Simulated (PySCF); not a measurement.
# CH₉NOSi₂: core binding energies at several levels of theory, part 3 of 4

PySCF 2.14.0. Atoms count from 0.

## (8) Core holes by ΔSCF: SCAN, X2C

The job: settings as JSON, then the geometry in Å.

```
{"job": {"kind": "xps", "basis": "pcX-1"}, "charge": 0, "multiplicity": 1}
C     -1.911646    -1.006337     0.198253
Si    -0.573094     0.000916     1.011069
N     -0.658184     1.629131     0.457345
O      0.891776    -0.729402     0.644158
Si     2.293572    -0.240882    -0.086267
H     -2.910890    -0.663375     0.505873
H     -1.839453    -0.922160    -0.898153
H     -1.809027    -2.070830     0.456742
H     -0.673155     0.034657     2.496913
H     -0.829670     1.861092    -0.513363
H     -0.201484     2.387940     0.947867
H      2.054268     0.148951    -1.511811
H      3.259759    -1.375314    -0.056432
H      2.900424     0.930697     0.620184
```

Level: delta-SCF UKS SCAN, pcX-1 on the ionised atom, pcseg-1 elsewhere, spin-free X2C.

The log of the run:

```text
ground state, core basis on atom 0 (C), 133 functions
  cycle   1  E = -753.48851827  |g| = 8.87e-01
  cycle   2  E = -753.09881321  |g| = 1.63e+00
  cycle   3  E = -753.63742176  |g| = 2.42e-01
  cycle   4  E = -753.64939568  |g| = 6.74e-02
  cycle   5  E = -753.65036939  |g| = 2.09e-02
  cycle   6  E = -753.65047320  |g| = 6.08e-03
  cycle   7  E = -753.65048004  |g| = 1.38e-03
  cycle   8  E = -753.65048280  |g| = 3.29e-04
  E(ground) = -753.72310677 Eh
hole in C 1s of atom 0
  cycle   1  E = -742.42699630  |g| = 1.50e+00
  cycle   2  E = -741.94602208  |g| = 1.66e+00
  cycle   3  E = -742.94868451  |g| = 3.15e-01
  cycle   4  E = -742.97675050  |g| = 1.64e-01
  cycle   5  E = -742.98642873  |g| = 5.11e-02
  cycle   6  E = -742.98727997  |g| = 1.89e-02
  cycle   7  E = -742.98743600  |g| = 4.26e-03
  cycle   8  E = -742.98744756  |g| = 1.32e-03
  cycle   9  E = -742.98744862  |g| = 5.34e-04
  cycle  10  E = -742.98744865  |g| = 1.85e-04
  E(ion) = -743.05899781 Eh   <S^2> = 0.7663   hole on atom = 1.000   binding energy = 290.185 eV
ground state, core basis on atom 1 (Si), 145 functions
  cycle   1  E = -753.75123472  |g| = 1.85e-01
  cycle   2  E = -753.75109032  |g| = 5.34e-02
  cycle   3  E = -753.75108225  |g| = 4.70e-02
  cycle   4  E = -753.75165884  |g| = 7.90e-03
  cycle   5  E = -753.75166765  |g| = 3.23e-03
  cycle   6  E = -753.75166917  |g| = 1.61e-04
  E(ground) = -753.78242810 Eh
hole in Si 1s of atom 1
  cycle   1  E = -684.80552868  |g| = 4.35e+00
  cycle   2  E = -684.98432969  |g| = 2.08e+00
  cycle   3  E = -685.54929714  |g| = 7.45e-01
  cycle   4  E = -685.82120621  |g| = 2.59e-01
  cycle   5  E = -685.84693966  |g| = 1.04e-01
  cycle   6  E = -685.85187428  |g| = 2.11e-02
  cycle   7  E = -685.85202930  |g| = 9.18e-03
  cycle   8  E = -685.85206757  |g| = 3.92e-03
  cycle   9  E = -685.85207380  |g| = 2.16e-03
  cycle  10  E = -685.85207690  |g| = 1.97e-04
  E(ion) = -685.89183615 Eh   <S^2> = 0.7520   hole on atom = 1.000   binding energy = 1847.397 eV
hole in Si 2p of atom 1
  cycle   1  E = -749.46495588  |g| = 1.23e+00
  cycle   2  E = -749.36710971  |g| = 1.07e+00
  cycle   3  E = -749.74133063  |g| = 2.75e-01
  cycle   4  E = -749.77718257  |g| = 9.68e-02
  cycle   5  E = -749.78035007  |g| = 4.17e-02
  cycle   6  E = -749.78117761  |g| = 7.35e-03
  cycle   7  E = -749.78118936  |g| = 5.61e-03
  cycle   8  E = -749.78120128  |g| = 1.82e-03
  cycle   9  E = -749.78120285  |g| = 3.04e-04
  E(ion) = -749.82400492 Eh   <S^2> = 0.7509   hole on atom = 1.003   binding energy = 107.714 eV
  2p3/2 = 107.472 eV   2p1/2 = 108.094 eV
ground state, core basis on atom 2 (N), 133 functions
  cycle   1  E = -753.65107605  |g| = 4.88e-02
  cycle   2  E = -753.65064461  |g| = 6.52e-02
  cycle   3  E = -753.65155102  |g| = 1.06e-02
  cycle   4  E = -753.65157213  |g| = 4.39e-03
  cycle   5  E = -753.65157634  |g| = 1.72e-03
  cycle   6  E = -753.65157567  |g| = 2.07e-04
  E(ground) = -753.72198221 Eh
hole in N 1s of atom 2
  cycle   1  E = -738.08891825  |g| = 1.85e+00
  cycle   2  E = -737.60944652  |g| = 1.95e+00
  cycle   3  E = -738.73058337  |g| = 3.81e-01
  cycle   4  E = -738.75104341  |g| = 2.67e-01
  cycle   5  E = -738.77814980  |g| = 5.20e-02
  cycle   6  E = -738.77906504  |g| = 1.88e-02
  cycle   7  E = -738.77925270  |g| = 3.77e-03
  cycle   8  E = -738.77926207  |g| = 1.11e-03
  cycle   9  E = -738.77926369  |g| = 4.68e-04
  E(ion) = -738.84931375 Eh   <S^2> = 0.7637   hole on atom = 1.000   binding energy = 404.706 eV
ground state, core basis on atom 3 (O), 133 functions
  cycle   1  E = -753.65478784  |g| = 4.19e-02
  cycle   2  E = -753.65427170  |g| = 6.26e-02
  cycle   3  E = -753.65506011  |g| = 6.30e-03
  cycle   4  E = -753.65505907  |g| = 5.80e-03
  cycle   5  E = -753.65506660  |g| = 3.33e-04
  E(ground) = -753.72474199 Eh
hole in O 1s of atom 3
  cycle   1  E = -733.07385458  |g| = 2.23e+00
  cycle   2  E = -732.49969112  |g| = 2.23e+00
  cycle   3  E = -733.80641588  |g| = 4.94e-01
  cycle   4  E = -733.84372051  |g| = 3.36e-01
  cycle   5  E = -733.89770542  |g| = 6.54e-02
  cycle   6  E = -733.89950171  |g| = 1.71e-02
  cycle   7  E = -733.89964974  |g| = 5.69e-03
  cycle   8  E = -733.89966646  |g| = 1.34e-03
  cycle   9  E = -733.89966645  |g| = 4.57e-04
  E(ion) = -733.96985257 Eh   <S^2> = 0.7615   hole on atom = 1.000   binding energy = 537.558 eV
ground state, core basis on atom 4 (Si), 145 functions
  cycle   1  E = -753.74984061  |g| = 1.87e-01
  cycle   2  E = -753.74938478  |g| = 7.31e-02
  cycle   3  E = -753.74861286  |g| = 9.13e-02
  cycle   4  E = -753.75017489  |g| = 1.14e-02
  cycle   5  E = -753.75019713  |g| = 1.47e-03
  cycle   6  E = -753.75019709  |g| = 3.49e-04
  E(ground) = -753.78105053 Eh
hole in Si 1s of atom 4
  cycle   1  E = -684.80679483  |g| = 4.35e+00
  cycle   2  E = -683.68806978  |g| = 2.37e+00
  cycle   3  E = -684.31652514  |g| = 1.71e+00
  cycle   4  E = -685.74987890  |g| = 4.63e-01
  cycle   5  E = -685.75956763  |g| = 4.84e-01
  cycle   6  E = -685.85038325  |g| = 6.88e-02
  cycle   7  E = -685.85244029  |g| = 2.31e-02
  cycle   8  E = -685.85269423  |g| = 8.51e-03
  cycle   9  E = -685.85273014  |g| = 1.82e-03
  cycle  10  E = -685.85273366  |g| = 4.74e-04
  E(ion) = -685.89244283 Eh   <S^2> = 0.7522   hole on atom = 1.000   binding energy = 1847.343 eV
hole in Si 2p of atom 4
  cycle   1  E = -749.46482298  |g| = 1.22e+00
  cycle   2  E = -748.48444678  |g| = 1.48e+00
  cycle   3  E = -749.50450368  |g| = 7.40e-01
  cycle   4  E = -749.76498295  |g| = 1.36e-01
  cycle   5  E = -749.76947111  |g| = 1.42e-01
  cycle   6  E = -749.77692596  |g| = 4.85e-02
  cycle   7  E = -749.77788185  |g| = 8.90e-03
  cycle   8  E = -749.77792372  |g| = 2.71e-03
  cycle   9  E = -749.77792684  |g| = 7.68e-04
  cycle  10  E = -749.77792698  |g| = 2.46e-04
  E(ion) = -749.82037064 Eh   <S^2> = 0.7512   hole on atom = 1.003   binding energy = 107.776 eV
  2p3/2 = 107.525 eV   2p1/2 = 108.148 eV
```

Run time: 39 s. Hardware: 1 thread of Arm Neoverse V1, shared host; peak memory 0.56 GiB.

The holes in one table. −ε is the ground-state orbital energy:

```
       hole  stands for                   environment  ΔSCF (eV; 2p as the shell's mean)  −ε (eV)   ⟨S²⟩
  C1s on C0          C0    methyl carbon bonded to Si                             290.19    273.0  0.766
Si1s on Si1         Si1  silicon bonded to C, N, O, H                            1847.40   1793.9  0.752
Si2p on Si1         Si1  silicon bonded to C, N, O, H                             107.68     96.7  0.751
  N1s on N2          N2    nitrogen bonded to Si, 2 H                             404.71    385.3  0.764
  O1s on O3          O3         oxygen bonded to 2 Si                             537.56    516.0  0.762
Si1s on Si4         Si4      silicon bonded to O, 3 H                            1847.34   1793.9  0.752
Si2p on Si4         Si4      silicon bonded to O, 3 H                             107.73     96.6  0.751
```

With the spin-orbit splitting: Si1 2p3/2 107.47, 2p1/2 108.09 eV; Si4 2p3/2 107.53, 2p1/2 108.15 eV. The table gives each 2p level as the mean over the whole 2p shell (two parts 2p3/2, one part 2p1/2), which differs a little from the single hole in the log.

## (9) Core-electron binding energies: SCAN, X2C

Settings changed since step 8:

```diff
@@ -1,2 +1,2 @@
-{"job": {"kind": "xps", "basis": "pcX-1"}, "charge": 0, "multiplicity": 1}
+{"job": {"kind": "xps", "basis": "def2-TZVP"}, "charge": 0, "multiplicity": 1}
 C     -1.911646    -1.006337     0.198253
```

With the program's defaults for keys left out, this is: delta-SCF UKS SCAN, def2-TZVP on the ionised atom, pcseg-1 elsewhere, spin-free X2C.

The log of the run:

```text
ground state, core basis on atom 0 (C), 140 functions
  cycle   1  E = -753.50505139  |g| = 8.93e-01
  cycle   2  E = -753.10764001  |g| = 1.64e+00
  cycle   3  E = -753.65614023  |g| = 2.47e-01
  cycle   4  E = -753.66858826  |g| = 6.73e-02
  cycle   5  E = -753.66956788  |g| = 2.12e-02
  cycle   6  E = -753.66967552  |g| = 6.32e-03
  cycle   7  E = -753.66969085  |g| = 1.49e-03
  cycle   8  E = -753.66968811  |g| = 3.84e-04
  E(ground) = -753.74257722 Eh
hole in C 1s of atom 0
  cycle   1  E = -742.44439214  |g| = 1.46e+00
  cycle   2  E = -742.00263401  |g| = 1.52e+00
  cycle   3  E = -742.93728435  |g| = 3.53e-01
  cycle   4  E = -742.97996559  |g| = 1.68e-01
  cycle   5  E = -742.99077327  |g| = 3.95e-02
  cycle   6  E = -742.99124547  |g| = 1.93e-02
  cycle   7  E = -742.99141018  |g| = 4.09e-03
  cycle   8  E = -742.99142062  |g| = 1.43e-03
  cycle   9  E = -742.99142287  |g| = 5.05e-04
  cycle  10  E = -742.99142309  |g| = 2.08e-04
  E(ion) = -743.06306675 Eh   <S^2> = 0.7652   hole on atom = 1.000   binding energy = 290.604 eV
ground state, core basis on atom 1 (Si), 142 functions
  cycle   1  E = -753.70782056  |g| = 5.45e-02
  cycle   2  E = -753.70775230  |g| = 5.23e-02
  cycle   3  E = -753.70828231  |g| = 1.04e-02
  cycle   4  E = -753.70830180  |g| = 4.08e-03
  cycle   5  E = -753.70830717  |g| = 1.05e-03
  cycle   6  E = -753.70830396  |g| = 4.04e-04
  E(ground) = -753.73999177 Eh
hole in Si 1s of atom 1
  cycle   1  E = -684.74706520  |g| = 2.95e+00
  cycle   2  E = -684.81715206  |g| = 1.73e+00
  cycle   3  E = -685.40833840  |g| = 6.78e-01
  cycle   4  E = -685.66239988  |g| = 1.76e-01
  cycle   5  E = -685.67117278  |g| = 9.76e-02
  cycle   6  E = -685.67557613  |g| = 1.61e-02
  cycle   7  E = -685.67562381  |g| = 1.21e-02
  cycle   8  E = -685.67568349  |g| = 2.68e-03
  cycle   9  E = -685.67568759  |g| = 1.03e-03
  cycle  10  E = -685.67568874  |g| = 1.90e-04
  E(ion) = -685.71599313 Eh   <S^2> = 0.7517   hole on atom = 1.000   binding energy = 1851.027 eV
hole in Si 2p of atom 1
  cycle   1  E = -749.42571985  |g| = 1.19e+00
  cycle   2  E = -749.28355032  |g| = 1.06e+00
  cycle   3  E = -749.68724551  |g| = 3.16e-01
  cycle   4  E = -749.73591307  |g| = 9.91e-02
  cycle   5  E = -749.73929465  |g| = 4.03e-02
  cycle   6  E = -749.74000803  |g| = 1.26e-02
  cycle   7  E = -749.74006919  |g| = 4.57e-03
  cycle   8  E = -749.74007606  |g| = 1.66e-03
  cycle   9  E = -749.74007685  |g| = 3.20e-04
  E(ion) = -749.78476214 Eh   <S^2> = 0.7509   hole on atom = 1.003   binding energy = 107.627 eV
  2p3/2 = 107.391 eV   2p1/2 = 108.004 eV
ground state, core basis on atom 2 (N), 140 functions
  cycle   1  E = -753.68277083  |g| = 2.45e-02
  cycle   2  E = -753.68277909  |g| = 2.12e-02
  cycle   3  E = -753.68287605  |g| = 8.28e-03
  cycle   4  E = -753.68288818  |g| = 2.76e-03
  cycle   5  E = -753.68289032  |g| = 6.16e-04
  cycle   6  E = -753.68289079  |g| = 2.71e-04
  E(ground) = -753.75387851 Eh
hole in N 1s of atom 2
  cycle   1  E = -738.11563294  |g| = 1.80e+00
  cycle   2  E = -737.67166159  |g| = 1.77e+00
  cycle   3  E = -738.72466359  |g| = 4.26e-01
  cycle   4  E = -738.76275101  |g| = 2.71e-01
  cycle   5  E = -738.79079669  |g| = 4.88e-02
  cycle   6  E = -738.79164396  |g| = 1.70e-02
  cycle   7  E = -738.79179747  |g| = 3.62e-03
  cycle   8  E = -738.79180528  |g| = 1.28e-03
  cycle   9  E = -738.79180643  |g| = 3.96e-04
  E(ion) = -738.86194738 Eh   <S^2> = 0.7631   hole on atom = 1.000   binding energy = 405.230 eV
ground state, core basis on atom 3 (O), 140 functions
  cycle   1  E = -753.70075549  |g| = 6.77e-02
  cycle   2  E = -753.69840685  |g| = 1.33e-01
  cycle   3  E = -753.70155071  |g| = 9.19e-03
  cycle   4  E = -753.70156565  |g| = 3.36e-03
  cycle   5  E = -753.70156661  |g| = 1.02e-03
  cycle   6  E = -753.70156726  |g| = 1.45e-04
  E(ground) = -753.77174471 Eh
hole in O 1s of atom 3
  cycle   1  E = -733.11459958  |g| = 2.14e+00
  cycle   2  E = -732.59098581  |g| = 2.00e+00
  cycle   3  E = -733.80178833  |g| = 5.53e-01
  cycle   4  E = -733.87498010  |g| = 3.17e-01
  cycle   5  E = -733.92182005  |g| = 7.81e-02
  cycle   6  E = -733.92446827  |g| = 1.56e-02
  cycle   7  E = -733.92459295  |g| = 5.08e-03
  cycle   8  E = -733.92460705  |g| = 1.33e-03
  cycle   9  E = -733.92460791  |g| = 4.52e-04
  E(ion) = -733.99510243 Eh   <S^2> = 0.7613   hole on atom = 1.000   binding energy = 538.150 eV
ground state, core basis on atom 4 (Si), 142 functions
  cycle   1  E = -753.69804395  |g| = 1.32e-01
  cycle   2  E = -753.69026895  |g| = 2.39e-01
  cycle   3  E = -753.70084761  |g| = 2.06e-02
  cycle   4  E = -753.70092709  |g| = 3.97e-03
  cycle   5  E = -753.70092783  |g| = 1.51e-03
  cycle   6  E = -753.70092927  |g| = 3.70e-04
  E(ground) = -753.73259241 Eh
hole in Si 1s of atom 4
  cycle   1  E = -684.73957359  |g| = 2.95e+00
  cycle   2  E = -683.44108935  |g| = 2.05e+00
  cycle   3  E = -684.53592255  |g| = 1.43e+00
  cycle   4  E = -685.59009818  |g| = 3.52e-01
  cycle   5  E = -685.60411068  |g| = 3.93e-01
  cycle   6  E = -685.66455672  |g| = 6.47e-02
  cycle   7  E = -685.66635677  |g| = 2.01e-02
  cycle   8  E = -685.66654613  |g| = 7.32e-03
  cycle   9  E = -685.66657261  |g| = 1.43e-03
  cycle  10  E = -685.66657557  |g| = 4.88e-04
  E(ion) = -685.70680209 Eh   <S^2> = 0.7520   hole on atom = 1.000   binding energy = 1851.076 eV
hole in Si 2p of atom 4
  cycle   1  E = -749.41670992  |g| = 1.18e+00
  cycle   2  E = -748.16880132  |g| = 1.49e+00
  cycle   3  E = -749.40609009  |g| = 7.93e-01
  cycle   4  E = -749.70687826  |g| = 1.58e-01
  cycle   5  E = -749.71787810  |g| = 1.44e-01
  cycle   6  E = -749.72532269  |g| = 5.78e-02
  cycle   7  E = -749.72665599  |g| = 1.05e-02
  cycle   8  E = -749.72670903  |g| = 3.16e-03
  cycle   9  E = -749.72671372  |g| = 7.79e-04
  cycle  10  E = -749.72671511  |g| = 2.82e-04
  E(ion) = -749.77095228 Eh   <S^2> = 0.7511   hole on atom = 1.003   binding energy = 107.802 eV
  2p3/2 = 107.560 eV   2p1/2 = 108.172 eV
```

Wall time 44 s (1 thread of Arm Neoverse V1, shared host); peak memory 0.56 GiB.

The holes in one table. −ε is the ground-state orbital energy:

```
       hole  stands for                   environment  ΔSCF (eV; 2p as the shell's mean)  −ε (eV)   ⟨S²⟩
  C1s on C0          C0    methyl carbon bonded to Si                             290.60    273.1  0.765
Si1s on Si1         Si1  silicon bonded to C, N, O, H                            1851.03   1794.8  0.752
Si2p on Si1         Si1  silicon bonded to C, N, O, H                             107.60     96.6  0.751
  N1s on N2          N2    nitrogen bonded to Si, 2 H                             405.23    385.4  0.763
  O1s on O3          O3         oxygen bonded to 2 Si                             538.15    516.2  0.761
Si1s on Si4         Si4      silicon bonded to O, 3 H                            1851.08   1794.7  0.752
Si2p on Si4         Si4      silicon bonded to O, 3 H                             107.76     96.6  0.751
```

With the spin-orbit splitting: Si1 2p3/2 107.39, 2p1/2 108.00 eV; Si4 2p3/2 107.56, 2p1/2 108.17 eV. The table gives each 2p level as the mean over the whole 2p shell (two parts 2p3/2, one part 2p1/2), which differs a little from the single hole in the log.

[end of part 3 of 4]
